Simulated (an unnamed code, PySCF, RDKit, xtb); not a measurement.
**Which structure has the formula [GeSiHF2]−?**

Task: start from the formula [GeSiHF2]− (charge -1), draw up candidate structures, narrow them down in stages, and characterise the one that lies lowest at 298.15 K.

The funnel: GFN2-xTB relaxations, single points with a density functional, relaxations at PBE0-D3(BJ)/def2-SVPD, harmonic vibrations, and a last energy at a higher level. All values are calculated.

7 further runs of the same task are left out: 7 set aside as unsound or not needed.

### Step 1. Possible bonding patterns

All bonding patterns within simple valence rules are listed by program: one Lewis structure each, at most two rings and one unusual centre or charged pair. O–O, O–halogen and N–halogen bonds and N–N–N chains are not drawn. That gives 10 candidates.

| label | SMILES | spin |
| --- | --- | --- |
| c066 | [F][GeH-]([F])=[Si] | singlet |
| c101 | F/[Si-]=[GeH]\[F] | singlet |
| c251 | F/[SiH]=[Ge-]\[F] | singlet |
| c390 | F[SiH-](F)=[Ge] | singlet |
| c558 | F/[SiH]=[Ge-]/[F] | singlet |
| c672 | F[Si](F)=[GeH-] | singlet |
| c722 | [F][Ge]([F])=[SiH-] | singlet |
| c804 | [F][GeH-]([F])=[Si] | triplet |
| c868 | F/[Si-]=[GeH]/[F] | singlet |
| c878 | F[SiH-](F)=[Ge] | triplet |

Candidates are built by distance geometry, with a force field where one applies, in up to four conformers (letters a to d). 10 starts with atoms placed at random are added, to find patterns that the rules miss.

### Step 2. Cheap relaxation of all starts

All 24 starts are relaxed the same way. One of them, c878b (enumerated, embedded by distance geometry and UFF), in full:

Contents of start.xyz:

```xyz
5
c878b
F     -0.070645     1.485618    -0.476020
F      0.296538     0.095946    -2.908814
Ge    -2.101913    -0.432517    -0.995923
Si    -0.838160     0.735636    -1.743133
H     -1.549021     1.895304    -2.040978
```

Command:

```sh
xtb start.xyz --gfn 2 --opt --chrg -1 --uhf 2
```

Standard output, shortened:

```text
* xtb version 6.7.1
[...]
          :  # basis functions                  29          :
[...]
          :  # electrons                        24          :
[...]
          :  Hamiltonian                  GFN2-xTB          :
[...]
          :  net charge                         -1          :
          :  unpaired electrons                  2          :
[...]
   *** convergence criteria satisfied after 13 iterations ***
[...]
   *** GEOMETRY OPTIMIZATION CONVERGED AFTER 12 ITERATIONS ***
[...]
   *** convergence criteria satisfied after 3 iterations ***
[...]
         ::                     SUMMARY                     ::
         :::::::::::::::::::::::::::::::::::::::::::::::::::::
         :: total energy             -13.878833016997 Eh    ::
         :: gradient norm              0.000206148673 Eh/a0 ::
         :: HOMO-LUMO gap              3.606033659969 eV    ::
         ::.................................................::
         :: SCC energy               -13.906973253455 Eh    ::
         :: -> isotropic ES            0.183378785421 Eh    ::
         :: -> anisotropic ES         -0.014983437091 Eh    ::
         :: -> anisotropic XC         -0.006978120765 Eh    ::
         :: -> dispersion             -0.003895499069 Eh    ::
         :: repulsion energy           0.028140236458 Eh    ::
         :: add. restraining           0.000000000000 Eh    ::
         :: total charge              -1.000000000000 e     ::
         :::::::::::::::::::::::::::::::::::::::::::::::::::::
[...]
        13        1.0000           -0.0478311              -1.3016 (HOMO)
        14                          0.0846882               2.3045 (LUMO)
[...]
     #   Z          covCN         q      C6AA      α(0)
     1   9 F        0.703    -0.446    14.126     4.438
     2   9 F        0.703    -0.446    14.124     4.437
     3  32 Ge       0.952    -0.257   299.660    37.020
     4  14 Si       3.258     0.421   130.443    23.540
     5   1 H        0.900    -0.273    18.373     6.707
[...]
     #   Z sym  total        # sym  WBO       # sym  WBO       # sym  WBO
 ---------------------------------------------------------------------------
     1   9 F    0.933 --     4 Si   0.852
     2   9 F    0.933 --     4 Si   0.853
     3  32 Ge   1.677 --     4 Si   1.556
     4  14 Si   4.087 --     3 Ge   1.556     2 F    0.853     1 F    0.852
                             5 H    0.826
     5   1 H    0.925 --     4 Si   0.826
 ---------------------------------------------------------------------------
[...]
molecular dipole:
                 x           y           z       tot (Debye)
 q only:        0.749      -1.572       3.124
   full:        1.675      -0.502       2.606       7.977
molecular quadrupole (traceless):
[...]
          | TOTAL ENERGY              -13.878833016997 Eh   |
          | GRADIENT NORM               0.000206148673 Eh/α |
          | HOMO-LUMO GAP               3.606033659969 eV   |
           -------------------------------------------------
[...]
```

### Step 3. Distinct minima at GFN2-xTB

21 of the 24 relaxations converged; 9 ended on a minimum already found. 12 distinct structures remain:

| label | start | SMILES after | spin | energy (kcal/mol) | note |
| --- | --- | --- | --- | --- | --- |
| c582 | random and drawn | [F][Si][Ge][F].[H] ‡ | singlet | 0.0 | loosely bound |
| c508 | random | [F][Si][Ge][F].[H] ‡ | singlet | 1.1 | loosely bound |
| c335 | random | [F][Ge]([F])[SiH] ‡ | singlet | 1.5 |  |
| c426 | random | [F][Si][Ge][F].[H] ‡ | singlet | 1.6 | loosely bound |
| c190 | random | [F][Si][Ge][F].[H] ‡ | singlet | 2.2 | loosely bound |
| c558a | drawn | F/[SiH]=[Ge-]/[F] | singlet | 3.5 |  |
| c251a | drawn | F/[SiH]=[Ge-]\[F] | singlet | 7.5 |  |
| c672a | drawn | F[Si](F)=[GeH-] | singlet | 10.3 |  |
| c804b | drawn | [F][Ge]([F])[SiH] ‡ | triplet | 19.9 | bonds changed |
| c390a | drawn | F[SiH-](F)=[Ge] | singlet | 26.4 |  |
| c878b | drawn | F[SiH-](F)=[Ge] | triplet | 29.6 |  |
| c804a | drawn | [F][Ge]([F])[Si].[H] ‡ | triplet | 38.7 | loosely bound |

‡ marks the bonded skeleton alone, with all bonds drawn single: no Lewis structure was assigned that passes a check against the bond lengths.

GFN2-xTB has no spin polarisation, so it can't rank spin states and is rough for open shells.

### Step 4. Screening with a density functional

A choice of the minima (the low ones first, few conformers of a pattern, up to a cap) and the lowest that fell apart get a single point at r2SCAN-D4/def2-SVPD on the tight-binding geometry, and one at HF/STO-3G for comparison. The lowest singlets are also tried as triplets at the same geometry (label ending in t). Within 40 kcal/mol but not screened, among others: c426, c190. The first, c582:

Contents of input.yaml:

```yaml
crystal:
  periodic: [false, false, false]
  atoms:
    - {symbol: F, position_ang: [2.240452, 0.215332, 0.831797]}
    - {symbol: F, position_ang: [-2.189546, 0.335412, -0.269593]}
    - {symbol: Ge, position_ang: [0.858127, 1.449699, 0.052918]}
    - {symbol: Si, position_ang: [-0.603827, -0.435421, -0.350084]}
    - {symbol: H, position_ang: [0.940654, 1.078438, -1.982068]}
basis:
  gaussian:
    orbitals: def2-SVPD
total_charge: -1
hamiltonian:
  xc: {name: r2SCAN}
  dispersion: d4
scf:
  lower_state_search: off
output: {orbitals: {seedname: orbitals}}
```

Command:

```sh
dft run input.yaml --threads 2 --pin off --max-ram 4350MiB --events-out events.jsonl --progress --plain --runs-dir runs
```

Standard output, shortened:

```text
Warning: RAYON_NUM_THREADS=2 ignored (pool sized by the plan → 2); use --threads N
Functional definition: r2SCAN
  name "r2SCAN"
[...]
1071 factors; their error is unknown
[...]
mean field -69830.94302197 eV, -2566.2398229443 hartree, gradient 3.8e-6 eV, S^2 0.000000; 0 other end points of the search recorded, 0 dependent functions left out
reference -69830.94303522 eV, -2566.2398234313 hartree; 33, 33 occupied and 83, 83 virtual orbitals, 1071 factors
Total energy: -69830.97763374 eV, -2566.2410949031 hartree
Checks for a lower state left out: stability, starts, cluster_reference, orbital_swaps, neighbouring_geometries, increment
```

It took 0.98 s on 2 threads of Intel Xeon 6975P-C (Granite Rapids), shared host.

Relative energies in kcal/mol, each column from its lowest structure that stays in one piece:

| label | SMILES | spin | GFN2-xTB | HF/STO-3G | r2SCAN-D4/def2-SVPD |
| --- | --- | --- | --- | --- | --- |
| c878b | F[SiH-](F)=[Ge] | triplet | 29.6 | 0.0 | 0.0 |
| c672a | F[Si](F)=[GeH-] | singlet | 10.3 | 35.5 | 5.5 |
| c251a | F/[SiH]=[Ge-]\[F] | singlet | 7.5 | 52.3 | 22.2 |
| c558a | F/[SiH]=[Ge-]/[F] | singlet | 3.5 | 55.5 | 24.4 |
| c390a | F[SiH-](F)=[Ge] | singlet | 26.4 | 48.1 | 26.5 |
| c582 | [F][Si][Ge][F].[H] ‡ | singlet | 0.0 | 85.4 | 46.8 |
| c804b | [F][Ge]([F])[SiH] ‡ | triplet | 19.9 | 77.4 | 48.2 |
| c508 | [F][Si][Ge][F].[H] ‡ | singlet | 1.1 | 87.8 | 51.8 |
| c672at | F[Si](F)=[GeH-] | triplet | – | – | 55.0 |
| c335 | [F][Ge]([F])[SiH] ‡ | singlet | 1.5 | 98.2 | 59.7 |
| c251at | F/[SiH]=[Ge-]\[F] | triplet | – | – | 59.8 |
| c804a | [F][Ge]([F])[Si].[H] ‡ | triplet | 38.7 | 149.5 | 95.8 |

‡ marks the bonded skeleton alone, with all bonds drawn single: no Lewis structure was assigned that passes a check against the bond lengths.

Measured from c878b, GFN2-xTB misplaces c804a by 87 kcal/mol against r2SCAN-D4/def2-SVPD, so minima dropped on its energies alone could hide the lowest isomer.

### Step 5. A second chance for lost patterns

Some ordinary bonding patterns rearranged or fell apart under GFN2-xTB. Their starts are relaxed at r2SCAN-D4/def2-SVPD instead (label ending in r). The first, c101ar:

Contents of input.yaml:

```yaml
crystal:
  periodic: [false, false, false]
  atoms:
    - symbol: F
      position_ang: [-0.333642, 2.670322, 0.157753]
    - symbol: F
      position_ang: [-0.896678, -1.343427, -1.155782]
    - symbol: Ge
      position_ang: [-1.460444, 0.242588, -2.122251]
    - symbol: Si
      position_ang: [-0.967915, 1.694852, -1.046869]
    - symbol: H
      position_ang: [-0.999885, 0.638972, -3.590256]
basis:
  gaussian:
    orbitals: def2-SVPD
total_charge: -1
hamiltonian:
  xc: r2scan
  dispersion: d4
scf:
  lower_state_search: off
relax:
  f_tol: 0.01
output: {orbitals: {seedname: orbitals}}
```

Command:

```sh
dft run input.yaml --threads 2 --pin off --max-ram 4350MiB --events-out events.jsonl --progress --plain --runs-dir runs
```

Standard output, shortened:

```text
Warning: RAYON_NUM_THREADS=2 ignored (pool sized by the plan → 2); use --threads N
[...]
[... 2 set-up lines as earlier in the session ...]
[...]
1071 factors; their error is unknown
[...]
mean field -69828.11216892 eV, -2566.1357910135 hartree, gradient 1.1e-6 eV, S^2 0.000000; 0 other end points of the search recorded, 0 dependent functions left out
[...]
reference -69828.11218230 eV, -2566.1357915053 hartree; 33, 33 occupied and 83, 83 virtual orbitals, 1071 factors
relax step   1: F+E_penalty+E_count = -69828.14027955 eV  Δ(F+E_penalty+E_count) = +0.000e0 eV  max|allowed force component| = 1.016e1 eV/Å  Δτ_max = 0.0000 Å  (19 SCF iters, accepted)
[...]
relax step   4: F+E_penalty+E_count = -69831.52316289 eV  Δ(F+E_penalty+E_count) = -4.847e-1 eV  max|allowed force component| = 6.513e-1 eV/Å  Δτ_max = 0.1948 Å  (27 SCF iters, accepted)
[...]
relax step  13: F+E_penalty+E_count = -69831.87290050 eV  Δ(F+E_penalty+E_count) = -1.114e-3 eV  max|allowed force component| = 2.404e-2 eV/Å  Δτ_max = 0.0342 Å  (20 SCF iters, accepted)
[...]
relax step  14: F+E_penalty+E_count = -69831.87325881 eV  Δ(F+E_penalty+E_count) = -3.583e-4 eV  max|allowed force component| = 2.279e-3 eV/Å  Δτ_max = 0.0286 Å  (21 SCF iters, accepted)
Total energy: -69831.87327176 eV, -2566.2740089933 hartree
Atom 0 at    -0.547062     2.372296     0.444109 Å, force    -0.001156     0.000051     0.001355 eV/Å
Atom 1 at    -0.883506    -1.382393    -1.421244 Å, force     0.000035    -0.001234     0.000553 eV/Å
Atom 2 at    -1.026297     0.345636    -2.015477 Å, force     0.002279     0.002158     0.000306 eV/Å
Atom 3 at    -0.885502     2.471531    -1.234400 Å, force     0.000824    -0.000673    -0.001271 eV/Å
Atom 4 at    -1.316197     0.096238    -3.530394 Å, force    -0.001982    -0.000302    -0.000944 eV/Å
Dipole moment:    -0.028209    -0.229264    -0.155174 e Å
Checks for a lower state left out: stability, starts, cluster_reference, orbital_swaps, neighbouring_geometries, increment
```

Wall time 17 s (2 threads of Intel Xeon 6975P-C (Granite Rapids), shared host).

Energies at r2SCAN-D4/def2-SVPD after that relaxation, from the lowest structure of the screen (which was not relaxed at this level):

| label | SMILES | spin | energy (kcal/mol) |
| --- | --- | --- | --- |
| c101ar | F/[Si-]=[GeH]\[F] | singlet | 26.2 |

### Step 6. Refinement at PBE0-D3(BJ)/def2-SVPD

3 candidates are relaxed at PBE0-D3(BJ)/def2-SVPD (chosen among the lowest in one piece, with other spins of them). The first, c878b:

Contents of input.yaml:

```yaml
crystal:
  periodic: [false, false, false]
  atoms:
    - {symbol: F, position_ang: [0.132969, 1.476506, -0.574692]}
    - {symbol: F, position_ang: [0.224847, 0.340224, -2.762891]}
    - {symbol: Ge, position_ang: [-2.315413, -0.849937, -0.859698]}
    - {symbol: Si, position_ang: [-0.962807, 0.759354, -1.639610]}
    - {symbol: H, position_ang: [-1.342798, 2.053839, -2.327978]}
basis:
  gaussian:
    orbitals: def2-SVPD
total_charge: -1
magnetization:
  spin_polarized: true
  initial_magnetization: 2
hamiltonian:
  xc: pbe0
  dispersion: d3bj
relax:
  f_tol: 0.003
```

Command:

```sh
dft run input.yaml --threads 2 --pin off --max-ram 4350MiB --events-out events.jsonl --progress --plain --runs-dir runs
```

Standard output, shortened:

```text
Warning: RAYON_NUM_THREADS=2 ignored (pool sized by the plan → 2); use --threads N
[...]
Functional definition: PBE0
  name "PBE0"
[...]
1148 factors; integrals over basis functions are off by at most 3.0e-4 eV
[...]
mean field -69820.43485881 eV, -2565.8536550709 hartree, gradient 2.0e-5 eV, S^2 2.005813; 0 other end points of the search recorded, 0 dependent functions left out
[...]
reference -69820.43488966 eV, -2565.8536562043 hartree; 34, 32 occupied and 82, 84 virtual orbitals, 1148 factors
relax step   1: F+E_penalty+E_count = -69820.52606432 eV  Δ(F+E_penalty+E_count) = +0.000e0 eV  max|allowed force component| = 1.864e0 eV/Å  Δτ_max = 0.0000 Å  (31 SCF iters, accepted)
[...]
relax step   6: F+E_penalty+E_count = -69820.71479428 eV  Δ(F+E_penalty+E_count) = -5.750e-4 eV  max|allowed force component| = 1.263e-2 eV/Å  Δτ_max = 0.0057 Å  (31 SCF iters, accepted)
[...]
relax step   7: F+E_penalty+E_count = -69820.71480324 eV  Δ(F+E_penalty+E_count) = -8.961e-6 eV  max|allowed force component| = 2.350e-3 eV/Å  Δτ_max = 0.0014 Å  (25 SCF iters, accepted)
1148 factors; integrals over basis functions are off by at most 2.7e-4 eV
[...]
mean field -69820.62473675 eV, -2565.8606329562 hartree, gradient 2.9e-5 eV, S^2 2.005768; 1 other end points of the search recorded, 0 dependent functions left out
[...]
reference -69820.62476770 eV, -2565.8606340937 hartree; 34, 32 occupied and 82, 84 virtual orbitals, 1148 factors
Total energy: -69820.71483420 eV, -2565.8639439764 hartree
Atom 0 at     0.158850     1.492707    -0.530897 Å, force     0.000569     0.001274     0.002014 eV/Å
Atom 1 at     0.253997     0.314121    -2.799389 Å, force     0.000750    -0.000885    -0.002172 eV/Å
Atom 2 at    -2.383343    -0.870980    -0.851892 Å, force     0.000153    -0.000536     0.000287 eV/Å
Atom 3 at    -0.878566     0.796940    -1.655333 Å, force    -0.002350    -0.000324     0.000089 eV/Å
Atom 4 at    -1.414139     2.047199    -2.327358 Å, force     0.000878     0.000471    -0.000219 eV/Å
Dipole moment:    -0.035351     0.077240    -0.041614 e Å
```

It took 20 s on 2 threads of Intel Xeon 6975P-C (Granite Rapids), shared host.

Energy change by step (eV): 0.0000, -0.1673, -0.1844, -0.1861, -0.1882, -0.1887, -0.1887.

After the run. Bond lengths: F1–Si4 1.681 Å, F2–Si4 1.681 Å, Ge3–Si4 2.386 Å, Si4–H5 1.517 Å. Angles: F1–Si4–F2 99.1°, F1–Si4–Ge3 117.0°, F2–Si4–Ge3 117.0°, F1–Si4–H5 100.0°, F2–Si4–H5 100.0°, Ge3–Si4–H5 120.2°.

### Step 7. The relaxed candidates

| label | spin | r2SCAN-D4/def2-SVPD (kcal/mol) | PBE0-D3(BJ)/def2-SVPD, relaxed (kcal/mol) | time |
| --- | --- | --- | --- | --- |
| c878b | triplet | 0.0 | 0.0 | 20 s |
| c672a | singlet | 5.5 | 6.5 | 11 s |
| c251a | singlet | 22.2 | 21.0 | 11 s |

c878b: Bond lengths: F1–Si4 1.681 Å, F2–Si4 1.681 Å, Ge3–Si4 2.386 Å, Si4–H5 1.517 Å. Angles: F1–Si4–F2 99.1°, F1–Si4–Ge3 117.0°, F2–Si4–Ge3 117.0°, F1–Si4–H5 100.0°, F2–Si4–H5 100.0°, Ge3–Si4–H5 120.2°.

c672a: Bond lengths: F1–Si4 1.677 Å, F2–Si4 1.680 Å, Ge3–Si4 2.226 Å, Ge3–H5 1.612 Å. Angles: F1–Si4–F2 96.4°, F1–Si4–Ge3 134.1°, F2–Si4–Ge3 129.5°, Si4–Ge3–H5 79.4°.

c251a: Bond lengths: F2–Ge3 1.854 Å, F1–Si4 1.693 Å, Ge3–Si4 2.274 Å, Si4–H5 1.513 Å. Angles: F2–Ge3–Si4 104.4°, F1–Si4–Ge3 139.4°, F1–Si4–H5 102.6°, Ge3–Si4–H5 118.0°.

### Step 8. Are they minima? Harmonic frequencies

The lowest few in one piece go on as finalists. Harmonic vibrations at PBE0-D3(BJ)/def2-SVPD test each finalist and give the zero-point energy and the thermal terms. The first, c878b:

Contents of input.yaml:

```yaml
crystal:
  periodic: [false, false, false]
  atoms:
    - {symbol: F, position_ang: [0.158850, 1.492707, -0.530897]}
    - {symbol: F, position_ang: [0.253997, 0.314121, -2.799389]}
    - {symbol: Ge, position_ang: [-2.383343, -0.870980, -0.851892]}
    - {symbol: Si, position_ang: [-0.878566, 0.796940, -1.655333]}
    - {symbol: H, position_ang: [-1.414139, 2.047199, -2.327358]}
basis:
  gaussian:
    orbitals: def2-SVPD
total_charge: -1
magnetization:
  spin_polarized: true
  initial_magnetization: 2
hamiltonian:
  xc: pbe0
  dispersion: d3bj
scf:
  lower_state_search: off
phonons: {}
```

Command:

```sh
dft run input.yaml --threads 2 --pin off --max-ram 4350MiB --events-out events.jsonl --progress --plain --runs-dir runs
```

Standard output, shortened:

```text
Warning: RAYON_NUM_THREADS=2 ignored (pool sized by the plan → 2); use --threads N
[... 2 set-up lines as earlier in the session ...]
[...]
1149 factors; integrals over basis functions are off by at most 2.4e-4 eV
[...]
mean field -69820.62473715 eV, -2565.8606329710 hartree, gradient 2.3e-6 eV, S^2 2.005768; 0 other end points of the search recorded, 0 dependent functions left out
[...]
reference -69820.62476809 eV, -2565.8606341081 hartree; 34, 32 occupied and 82, 84 virtual orbitals, 1149 factors
[...]
1149 factors; integrals over basis functions are off by at most 2.4e-4 eV
mean field -69820.62471585 eV, -2565.8606321884 hartree, gradient 1.6e-6 eV, S^2 2.005767; 0 other end points of the search recorded, 0 dependent functions left out
[...]
reference -69820.62474680 eV, -2565.8606333256 hartree; 34, 32 occupied and 82, 84 virtual orbitals, 1149 factors
[...]
reference -69820.62475709 eV, -2565.8606337038 hartree; 34, 32 occupied and 82, 84 virtual orbitals, 1149 factors
Total energy: -69820.71483459 eV, -2565.8639439908 hartree
Atom 0 at     0.158850     1.492707    -0.530897 Å, force     0.000569     0.001258     0.002012 eV/Å
Atom 1 at     0.253997     0.314121    -2.799389 Å, force     0.000751    -0.000894    -0.002158 eV/Å
Atom 2 at    -2.383343    -0.870980    -0.851892 Å, force     0.000166    -0.000544     0.000291 eV/Å
Atom 3 at    -0.878566     0.796940    -1.655333 Å, force    -0.002366    -0.000294     0.000074 eV/Å
Atom 4 at    -1.414139     2.047199    -2.327358 Å, force     0.000881     0.000474    -0.000220 eV/Å
Dipole moment:    -0.035352     0.077239    -0.041613 e Å
Vibrations: 139.78 179.47 289.70 338.71 747.04 754.78 790.49 825.93 2080.10 cm⁻¹, zero-point energy 0.381003 eV
Checks for a lower state left out: stability, starts, cluster_reference, orbital_swaps, neighbouring_geometries, increment
```

Wall time 49 s (2 threads of Intel Xeon 6975P-C (Granite Rapids), shared host).

### Step 9. Thermal terms of the finalists

At 298.15 K and 1 atm, ideal gas, rigid rotor and harmonic oscillator:

| label | SMILES | spin | point group | lowest mode (cm⁻¹) | zero-point (kcal/mol) | G − E (kcal/mol) |
| --- | --- | --- | --- | --- | --- | --- |
| c878b | [F][SiH]([F])[Ge] ‡ | triplet | Cs | 140 | 8.8 | -10.9 |
| c672a | F[Si](F)=[GeH-] | singlet | Cs | 138 | 7.5 | -11.7 |
| c251a | F/[SiH]=[Ge-]\[F] | singlet | Cs | 77 | 7.5 | -12.2 |

‡ marks the bonded skeleton alone, with all bonds drawn single: no Lewis structure was assigned that passes a check against the bond lengths.

### Step 10. Energies at the top level

Single points at CCSD(T)/def2-SVPD + MP2/def2-TZVPPD - MP2/def2-SVPD on the refined geometries decide the order.

c878b, CCSD(T)/def2-SVPD:

Edit input.yaml of step 8 so:

```diff
@@ -15,7 +15,6 @@
   initial_magnetization: 2
-hamiltonian:
-  xc: pbe0
-  dispersion: d3bj
+correlation:
+  method: ccsd_t
+  frozen_orbitals: {Si: 5, F: 1, H: 0, Ge: 9}
 scf:
-  lower_state_search: off
-phonons: {}
+  omitted_lower_state_checks: [cluster_reference]
```

Command:

```sh
dft run input.yaml --threads 2 --pin off --max-ram 4350MiB --events-out events.jsonl --progress --plain --runs-dir runs
```

Standard output, shortened:

```text
Warning: RAYON_NUM_THREADS=2 ignored (pool sized by the plan → 2); use --threads N
Functional definition: HF
  name "HF"
[...]
1117 factors; integrals over basis functions are off by at most 7.7e-4 eV
[...]
mean field -69753.65262791 eV, -2563.3994533516 hartree, gradient 2.5e-6 eV, S^2 2.023395; 0 other end points of the search recorded, 0 dependent functions left out
16 core orbitals not correlated: weight in the atoms' cores, before any rotation towards them, 1.000 or more for the frozen orbitals, at most 0.000 for the correlated occupied ones
reference -69753.65262791 eV, -2563.3994533516 hartree; 18, 16 occupied and 82, 84 virtual orbitals, 1117 factors
second order -18.82091617 eV of doubles, -0.00000000 eV of singles
cycle   1  -18.58885920 eV  change    2.3e-1 eV  update   1.2e-1
[...]
cycle  10  -19.23637530 eV  change    5.1e-6 eV  update   3.0e-5
perturbative correction -0.52294636 eV, -0.0192179244 hartree
Total energy: -69773.41194957 eV, -2564.1255950293 hartree
Checks for a lower state left out: cluster_reference
```

It took 23 s on 2 threads of Intel Xeon 6975P-C (Granite Rapids), shared host; peak memory 1.3 GiB.

[end of part 1 of 2]
